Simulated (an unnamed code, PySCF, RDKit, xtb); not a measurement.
# Ga2BHO: a search for the lowest isomer, part 2 of 2

Only the formula Ga2BHO is given. Aim: find the structure of lowest free energy at 298.15 K, then its properties.

xtb, the unnamed code and PySCF; isolated molecules. The steps go on from the part before.

**11. c709 at CCSD(T)/def2-TZVP**

input.yaml

```yaml
crystal:
  periodic: [false, false, false]
  atoms:
    - symbol: B
      position_ang: [-0.012712, -0.074443, 0.352514]
    - symbol: Ga
      position_ang: [2.123610, -0.503400, 0.914465]
    - symbol: Ga
      position_ang: [-2.214783, 0.485883, -0.535832]
    - symbol: O
      position_ang: [-0.283585, 0.411475, -0.850577]
    - symbol: H
      position_ang: [-1.050308, -0.256964, 1.105069]
basis:
  gaussian: {orbitals: def2-TZVP}
correlation: {method: ccsd_t, frozen_orbitals: {Ga: 9, O: 1, H: 0, B: 1}}
```

Started as:

```
dft run input.yaml --threads 2 --pin off --max-ram 4350MiB --events-out events.jsonl --progress --plain --runs-dir runs
```

What it wrote, shortened:

```text
Warning: RAYON_NUM_THREADS=2 ignored (pool sized by the plan → 2); use --threads N
Functional definition: HF
  name "HF"
[...]
1101 factors; integrals over basis functions are off by at most 7.7e-4 eV
[...]
mean field -107395.13000259 eV, -3946.6982325615 hartree, gradient 2.0e-6 eV, S^2 0.000000; 2 other end points of the search recorded, 0 dependent functions left out; unrestricted orbitals would lower it
20 core orbitals not correlated: weight in the atoms' cores, before any rotation towards them, 1.000 or more for the frozen orbitals, at most 0.000 for the correlated occupied ones
reference -107395.13000259 eV, -3946.6982325615 hartree; 18, 18 occupied and 126, 126 virtual orbitals, 1101 factors
second order -19.88828493 eV of doubles, -0.00000000 eV of singles
cycle   1  -19.14324401 eV  change    7.5e-1 eV  update   1.5e-1
[...]
cycle  10  -20.09372024 eV  change    6.2e-7 eV  update   3.3e-5
perturbative correction -0.94322985 eV, -0.0346630575 hartree
Total energy: -107416.16695267 eV, -3947.4713262178 hartree
```

Wall time 37 s (2 threads of Intel Xeon Platinum 8488C (Sapphire Rapids), shared host); peak memory 1.3 GiB.

For c863a, c709, c019ar the log finds that unrestricted Hartree-Fock orbitals lie lower, a sign to watch the closed-shell reference there.

**12. Free energies and the winner**

Energies in kcal/mol from c863a; G adds the thermal terms to the CCSD(T)/def2-TZVP energy.

```csv
label,SMILES,spin,PBE0-D3(BJ)/def2-SVP,HF/def2-TZVP,MP2/def2-TZVP,CCSD(T)/def2-TZVP,G,share at equilibrium,T1
c863a,[BH]1[O][Ga][Ga]1 ‡,singlet,0.0,0.0,0.0,0.0,0.0,94.6 %,0.020
c709,[Ga][BH]1[O][Ga]1 ‡,singlet,3.4,-3.4,4.2,2.7,1.8,4.6 %,0.017
c019ar,[B]1[O][Ga][GaH]1 ‡,singlet,6.2,3.1,5.1,4.6,2.8,0.8 %,0.018
```

‡ marks the bonded skeleton alone, with all bonds drawn single: no Lewis structure was assigned that passes a check against the bond lengths.

Lowest found: c863a, `[BH]1[O][Ga][Ga]1` ‡, a singlet of point group Cs. Bond lengths: B1–Ga3 2.163 Å, Ga2–Ga3 2.907 Å, B1–O4 1.331 Å, Ga2–O4 1.977 Å, B1–H5 1.213 Å. Angles: B1–Ga3–Ga2 77.2°, Ga3–B1–O4 78.4°, Ga3–Ga2–O4 52.1°, B1–O4–Ga2 152.3°, Ga3–B1–H5 156.5°, O4–B1–H5 125.1°.

```xyz
5

B    -1.2112    2.7556    0.3132
Ga   -3.4013    1.1330    2.0190
Ga   -0.5513    1.0416    1.4559
O    -2.3510    2.3512    0.8699
H    -1.0971    3.7082   -0.4283
```

‡ marks the bonded skeleton alone, with all bonds drawn single: no Lewis structure was assigned that passes a check against the bond lengths.

**13. Density, orbitals and dipole (PBE0/def2-TZVPD)**

input.yaml

```yaml
crystal:
  periodic: [false, false, false]
  atoms:
    - symbol: B
      position_ang: [-1.211196, 2.755616, 0.313214]
    - symbol: Ga
      position_ang: [-3.401342, 1.133011, 2.019002]
    - symbol: Ga
      position_ang: [-0.551275, 1.041613, 1.455879]
    - symbol: O
      position_ang: [-2.351023, 2.351235, 0.869946]
    - symbol: H
      position_ang: [-1.097126, 3.708169, -0.428324]
basis:
  gaussian:
    orbitals: def2-TZVPD
hamiltonian:
  xc: {name: PBE0}
output:
  forces: true
  orbitals: {seedname: orbitals}
```

Started as:

```
dft run input.yaml --threads 2 --pin off --max-ram 4350MiB --events-out events.jsonl --progress --plain --runs-dir runs
```

What it wrote, shortened:

```text
Warning: RAYON_NUM_THREADS=2 ignored (pool sized by the plan → 2); use --threads N
[... 2 set-up lines as earlier in the session ...]
[...]
1248 factors; their error is unknown
[...]
mean field -107480.48780839 eV, -3949.8350740672 hartree, gradient 3.2e-5 eV, S^2 0.000000; 0 other end points of the search recorded, 0 dependent functions left out
[...]
reference -107480.48784132 eV, -3949.8350752774 hartree; 38, 38 occupied and 156, 156 virtual orbitals, 1248 factors
Total energy: -107480.48784132 eV, -3949.8350752774 hartree
Atom 0 at    -1.211196     2.755616     0.313214 Å, force     0.020944     0.131338    -0.103309 eV/Å
Atom 1 at    -3.401342     1.133011     2.019002 Å, force     0.130188     0.057752    -0.072320 eV/Å
Atom 2 at    -0.551275     1.041613     1.455879 Å, force    -0.072361     0.025673    -0.003285 eV/Å
Atom 3 at    -2.351023     2.351235     0.869946 Å, force    -0.031163    -0.011227     0.015385 eV/Å
Atom 4 at    -1.097126     3.708169    -0.428324 Å, force    -0.047608    -0.203537     0.163530 eV/Å
Dipole moment:    -0.019496    -0.110295     0.087268 e Å
```

It took 5.7 s on 2 threads of Intel Xeon Platinum 8488C (Sapphire Rapids), shared host; peak memory 0.61 GiB.

**14. Frequencies after a tight-binding relaxation (GFN2-xTB)**

start.xyz

```xyz
5
c863a
B     -1.211196     2.755616     0.313214
Ga    -3.401342     1.133011     2.019002
Ga    -0.551275     1.041613     1.455879
O     -2.351023     2.351235     0.869946
H     -1.097126     3.708169    -0.428324
```

Started as:

```
xtb start.xyz --gfn 2 --ohess tight
```

What it wrote, shortened:

```text
* xtb version 6.7.1
[...]
          :  # basis functions                  29          :
[...]
          :  # electrons                        16          :
[...]
          :  Hamiltonian                  GFN2-xTB          :
[...]
          :  net charge                          0          :
          :  unpaired electrons                  0          :
[...]
   *** convergence criteria satisfied after 13 iterations ***
[...]
   *** GEOMETRY OPTIMIZATION CONVERGED AFTER 13 ITERATIONS ***
[...]
   *** convergence criteria satisfied after 3 iterations ***
[...]
         ::                     SUMMARY                     ::
         :::::::::::::::::::::::::::::::::::::::::::::::::::::
         :: total energy              -8.240861895102 Eh    ::
         :: gradient norm              0.000116946552 Eh/a0 ::
         :: HOMO-LUMO gap              1.783319044848 eV    ::
         ::.................................................::
         :: SCC energy                -8.263082228537 Eh    ::
         :: -> isotropic ES            0.051498714961 Eh    ::
         :: -> anisotropic ES          0.000932106043 Eh    ::
         :: -> anisotropic XC         -0.003565134058 Eh    ::
         :: -> dispersion             -0.003613540680 Eh    ::
         :: repulsion energy           0.022220333436 Eh    ::
         :: add. restraining           0.000000000000 Eh    ::
         :: total charge               0.000000000000 e     ::
         :::::::::::::::::::::::::::::::::::::::::::::::::::::
[...]
         8        2.0000           -0.2531440              -6.8884 (HOMO)
         9                         -0.1876083              -5.1051 (LUMO)
[...]
     #   Z          covCN         q      C6AA      α(0)
     1   5 B        2.563     0.198    19.301     7.517
     2  31 Ga       0.768     0.311   323.053    45.976
     3  31 Ga       1.322     0.139   270.843    40.107
     4   8 O        2.004    -0.478    22.371     6.388
     5   1 H        0.929    -0.169     8.732     4.621
[...]
          | TOTAL ENERGY               -8.240861895102 Eh   |
          | TOTAL ENTHALPY             -8.220488047763 Eh   |
          | TOTAL FREE ENERGY          -8.259304762441 Eh   |
          | GRADIENT NORM               0.000116931485 Eh/α |
[...]
```

**15. Electronic excitations (TD-PBE0/def2-SVPD)**

An in-house driver calls PySCF's response routines at TD-PBE0/def2-SVPD; it has no typed input.

What it wrote:

```text
coarse grid: 27664 points
cycle   1  E = -3949.0768981046  dE = -6.994e-01  |g| = 8.892e-01  |ddm| = 2.847e+00
cycle   2  E = -3947.9061976608  dE =  1.171e+00  |g| = 2.362e+00  |ddm| = 2.549e+00
cycle   3  E = -3949.2184461383  dE = -1.312e+00  |g| = 2.823e-01  |ddm| = 1.895e+00
cycle   4  E = -3949.2290835356  dE = -1.064e-02  |g| = 1.406e-01  |ddm| = 4.544e-01
cycle   5  E = -3949.2320101847  dE = -2.927e-03  |g| = 2.574e-02  |ddm| = 1.799e-01
cycle   6  E = -3949.2322511161  dE = -2.409e-04  |g| = 8.238e-03  |ddm| = 5.430e-02
cycle   7  E = -3949.2322694688  dE = -1.835e-05  |g| = 1.868e-03  |ddm| = 1.605e-02
cycle   8  E = -3949.2322707130  dE = -1.244e-06  |g| = 5.159e-04  |ddm| = 4.598e-03
final grid: 54368 points
cycle   9  E = -3949.2323122694  dE =  5.487e-08  |g| = 8.546e-04  |ddm| = 2.512e-03
cycle  10  E = -3949.2323117844  dE =  4.850e-07  |g| = 1.727e-03  |ddm| = 3.056e-03
cycle  11  E = -3949.2323124476  dE = -6.632e-07  |g| = 2.492e-04  |ddm| = 1.711e-03
cycle  12  E = -3949.2323124599  dE = -1.230e-08  |g| = 2.087e-05  |ddm| = 2.918e-04
cycle  13  E = -3949.2323124601  dE = -1.955e-10  |g| = 6.664e-06  |ddm| = 7.002e-05
converged SCF energy = -3949.2323124601

Static polarisability (au): isotropic 100.311, principal 67.606 96.671 136.657

Singlet excitations
state   eV       nm        f      main configurations
  1   1.8407    673.6   0.00012   H->L 0.97
  2   2.3637    524.5   0.00040   H->L+1 0.97
  3   2.9824    415.7   0.10072   H->L+2 0.90
  4   3.9700    312.3   0.10746   H->L+3 0.90
  5   4.2441    292.1   0.01884   H->L+4 0.96
  6   4.8197    257.2   0.04779   H->L+5 0.90, H->L+6 0.08
  7   4.8387    256.2   0.01285   H-1->L 0.97
  8   4.9105    252.5   0.07629   H->L+6 0.86

Triplet excitations (Tamm-Dancoff, eV): 1.3300 1.7950 1.9169
```

The roots found:

```csv
excited state,energy (eV),strength
1,1.841,0.0001
2,2.364,0.0004
3,2.982,0.1007
4,3.970,0.1075
5,4.244,0.0188
6,4.820,0.0478
7,4.839,0.0129
8,4.910,0.0763
```

**16. NMR shieldings (GIAO PBE0/pcSseg-1)**

An in-house driver calls PySCF's response routines at GIAO PBE0/pcSseg-1; it has no typed input.

What it wrote:

```text
coarse grid: 27664 points
cycle   1  E = -3949.1503506872  dE = -7.673e-01  |g| = 1.437e+00  |ddm| = 2.355e+00
cycle   2  E = -3947.7251013151  dE =  1.425e+00  |g| = 2.821e+00  |ddm| = 2.392e+00
cycle   3  E = -3949.2675852964  dE = -1.542e+00  |g| = 7.513e-01  |ddm| = 2.023e+00
cycle   4  E = -3949.3763128815  dE = -1.087e-01  |g| = 1.302e-01  |ddm| = 5.900e-01
cycle   5  E = -3949.3776430227  dE = -1.330e-03  |g| = 5.465e-02  |ddm| = 1.993e-01
cycle   6  E = -3949.3786428010  dE = -9.998e-04  |g| = 1.870e-02  |ddm| = 8.944e-02
cycle   7  E = -3949.3787297218  dE = -8.692e-05  |g| = 4.343e-03  |ddm| = 2.331e-02
cycle   8  E = -3949.3787338955  dE = -4.174e-06  |g| = 1.695e-03  |ddm| = 5.723e-03
final grid: 54368 points
cycle   9  E = -3949.3787816078  dE =  1.375e-06  |g| = 3.119e-03  |ddm| = 4.516e-03
cycle  10  E = -3949.3787744024  dE =  7.205e-06  |g| = 6.654e-03  |ddm| = 7.822e-03
cycle  11  E = -3949.3787836615  dE = -9.259e-06  |g| = 7.428e-04  |ddm| = 4.927e-03
cycle  12  E = -3949.3787837542  dE = -9.273e-08  |g| = 4.127e-05  |ddm| = 5.709e-04
cycle  13  E = -3949.3787837546  dE = -3.820e-10  |g| = 1.854e-05  |ddm| = 7.215e-05
converged SCF energy = -3949.3787837546

GIAO shielding tensors (ppm)
atom      isotropic    diamagn.    paramagn.     s11        s22        s33       span
  0 B        1.741     200.980    -199.239    -89.184     43.000     51.408    140.592
  1 Ga    1641.183    2637.258    -996.075   1155.668   1681.978   2085.904    930.236
  2 Ga    1258.652    2637.147   -1378.495   -494.758   2108.849   2161.865   2656.623
  3 O     -153.671     404.006    -557.677   -400.425   -190.163    129.575    530.000
  4 H       21.242      28.712      -7.470     15.305     22.804     25.617     10.312
```

Isotropic shieldings (absolute, not shifts):

```csv
atoms,shielding (ppm)
B1,1.7
Ga2,1641.2
Ga3,1258.7
O4,-153.7
H5,21.24
```

**17. The cation at the same geometry (PBE0/def2-TZVPD)**

input.yaml: that of step 13 with these lines changed.

```diff
@@ -1 +1,4 @@
+basis:
+  gaussian:
+    orbitals: def2-TZVPD
 crystal:
@@ -13,9 +16,7 @@
       position_ang: [-1.097126, 3.708169, -0.428324]
-basis:
-  gaussian:
-    orbitals: def2-TZVPD
+total_charge: 1
+magnetization:
+  spin_polarized: true
+  initial_magnetization: 1
 hamiltonian:
   xc: {name: PBE0}
-output:
-  forces: true
-  orbitals: {seedname: orbitals}
```

Started as:

```
dft run input.yaml --threads 2 --pin off --max-ram 4350MiB --events-out events.jsonl --progress --plain --runs-dir runs
```

What it wrote:

```text
Warning: RAYON_NUM_THREADS=2 ignored (pool sized by the plan → 2); use --threads N
[... 2 set-up lines as earlier in the session ...]
  parameter a = 0.25
  parameter kappa = 0.804
  parameter beta = 0.06672455060314922
  exchange = (1 - a)*pbe_x(kappa = kappa, mu = beta*pi^2/3) + a*exact_x
  correlation = pbe_c(beta = beta)
1248 factors; their error is unknown
mean field evaluation 1: about -107448.7517 eV, gradient 7.7e1 eV
mean field evaluation 2: about -107206.9125 eV, gradient 1.6e2 eV
mean field evaluation 4: about -107471.7110 eV, gradient 1.9e1 eV
mean field evaluation 8: about -107473.2396 eV, gradient 3.1e-1 eV
mean field evaluation 16: about -107473.5821 eV, gradient 1.9e-3 eV
mean field -107473.58208377 eV, -3949.5812933681 hartree, gradient 1.4e-5 eV, S^2 0.763554; 0 other end points of the search recorded, 0 dependent functions left out
reference -107473.58211817 eV, -3949.5812946325 hartree; 38, 37 occupied and 156, 157 virtual orbitals, 1248 factors
Total energy: -107473.58211817 eV, -3949.5812946325 hartree
```

It took 8.4 s on 2 threads of Intel Xeon Platinum 8488C (Sapphire Rapids), shared host; peak memory 0.81 GiB.

Difference from the parent: 6.91 eV.

**18. The anion at the same geometry (PBE0/def2-TZVPD)**

input.yaml

```yaml
crystal:
  periodic: [false, false, false]
  atoms:
    - {symbol: B, position_ang: [-1.211196, 2.755616, 0.313214]}
    - {symbol: Ga, position_ang: [-3.401342, 1.133011, 2.019002]}
    - {symbol: Ga, position_ang: [-0.551275, 1.041613, 1.455879]}
    - {symbol: O, position_ang: [-2.351023, 2.351235, 0.869946]}
    - {symbol: H, position_ang: [-1.097126, 3.708169, -0.428324]}
basis:
  gaussian: {orbitals: def2-TZVPD}
total_charge: -1
magnetization: {spin_polarized: true, initial_magnetization: 1}
hamiltonian: {xc: pbe0}
scf: {lower_state_search: "off"}
```

Started as:

```
dft run input.yaml --threads 2 --pin off --max-ram 4350MiB --events-out events.jsonl --progress --plain --runs-dir runs
```

What it wrote, shortened:

```text
Warning: RAYON_NUM_THREADS=2 ignored (pool sized by the plan → 2); use --threads N
[... 2 set-up lines as earlier in the session ...]
[...]
1248 factors; their error is unknown
[...]
mean field -107481.03463933 eV, -3949.8551697333 hartree, gradient 8.2e-6 eV, S^2 0.756214; 0 other end points of the search recorded, 0 dependent functions left out
reference -107481.03467144 eV, -3949.8551709135 hartree; 39, 38 occupied and 155, 156 virtual orbitals, 1248 factors
Total energy: -107481.03467144 eV, -3949.8551709135 hartree
Checks for a lower state left out: stability, starts, cluster_reference, orbital_swaps, neighbouring_geometries, increment
```

It took 6.6 s on 2 threads of Intel Xeon Platinum 8488C (Sapphire Rapids), shared host; peak memory 0.71 GiB.

Parent less the species with the added electron: 0.55 eV.

**19. The triplet at the same geometry (PBE0/def2-TZVPD)**

input.yaml: that of step 18 with these lines changed.

```diff
@@ -10,5 +10,3 @@
   gaussian: {orbitals: def2-TZVPD}
-total_charge: -1
-magnetization: {spin_polarized: true, initial_magnetization: 1}
-hamiltonian: {xc: pbe0}
-scf: {lower_state_search: "off"}
+magnetization: {spin_polarized: true, initial_magnetization: 2}
+hamiltonian: {xc: {name: PBE0}}
```

Started as:

```
dft run input.yaml --threads 2 --pin off --max-ram 4350MiB --events-out events.jsonl --progress --plain --runs-dir runs
```

What it wrote, shortened:

```text
Warning: RAYON_NUM_THREADS=2 ignored (pool sized by the plan → 2); use --threads N
[... 7 set-up lines as earlier in the session ...]
1248 factors; their error is unknown
mean field evaluation 1: about -107465.2350 eV, gradient 5.3e1 eV
mean field evaluation 2: about -107284.3520 eV, gradient 1.6e2 eV
mean field evaluation 4: about -107477.5361 eV, gradient 2.0e1 eV
mean field evaluation 8: about -107478.8154 eV, gradient 3.6e-1 eV
mean field evaluation 16: about -107479.1680 eV, gradient 9.1e-3 eV
mean field evaluation 32: about -107477.9694 eV, gradient 7.1e0 eV
mean field -107479.16797434 eV, -3949.7865710605 hartree, gradient 1.7e-5 eV, S^2 2.012498; 6 other end points of the search recorded, 0 dependent functions left out
reference -107479.16800759 eV, -3949.7865722823 hartree; 39, 37 occupied and 155, 157 virtual orbitals, 1248 factors
Total energy: -107479.16800759 eV, -3949.7865722823 hartree
```

It took 21 s on 2 threads of Intel Xeon Platinum 8488C (Sapphire Rapids), shared host; peak memory 0.89 GiB.

It lies 1.32 eV above the singlet.

**20. Results**

What follows sums up all 2 parts.

| quantity | value |
| --- | --- |
| lowest structure found | [BH]1[O][Ga][Ga]1 ‡, singlet, Cs |
| next finalist | [Ga][BH]1[O][Ga]1 ‡, singlet, 1.8 kcal/mol higher in G |
| share at equilibrium, among the finalists | 94.6 % |
| funnel | 38 starts, 15 minima at GFN2-xTB, 9 screening runs, 2 rescued, 5 relaxed, 3 ranked |
| harmonic wavenumbers, lowest and highest (PBE0-D3(BJ)/def2-SVP) | 105 and 2593 cm⁻¹ |
| rotational constants, same geometry | 0.2081, 0.0547, 0.04332 cm⁻¹ |
| dipole moment (PBE0/def2-TZVPD) | 0.68 D |
| HOMO energy (PBE0/def2-TZVPD) | -5.12 eV |
| LUMO energy (PBE0/def2-TZVPD) | -2.01 eV |
| HOMO–LUMO gap (PBE0/def2-TZVPD) | 3.11 eV |
| lowest excitation (TD-PBE0/def2-SVPD) | 1.84 eV (f = 0.000) |
| strongest of the states computed, same level | 3.97 eV (f = 0.107) |
| lowest triplet excitation, same level, Tamm-Dancoff | 1.33 eV |
| vertical ionisation energy | 6.91 eV |
| vertical electron affinity | 0.55 eV |
| vertical triplet less singlet | +1.32 eV |

`[BH]1[O][Ga][Ga]1` ‡ comes out lowest. Its margin of 1.8 kcal/mol is inside the likely error of CCSD(T)/def2-TZVP with harmonic terms (about 2 kcal/mol), so the order of the first two is not settled. PBE0-D3(BJ)/def2-SVP and MP2/def2-TZVP already put its bonding pattern lowest among the structures in one piece; HF/def2-TZVP favours the singlet [Ga][BH]1[O][Ga]1 ‡. One minimum inside the window was never screened. The search is not exhaustive (a finite list of starts, one conformer a finalist), so a lower isomer can't be ruled out. The lowest isomer need not be the one that is made and kept in a bottle, which depends on barriers.

‡ marks the bonded skeleton alone, with all bonds drawn single: no Lewis structure was assigned that passes a check against the bond lengths.
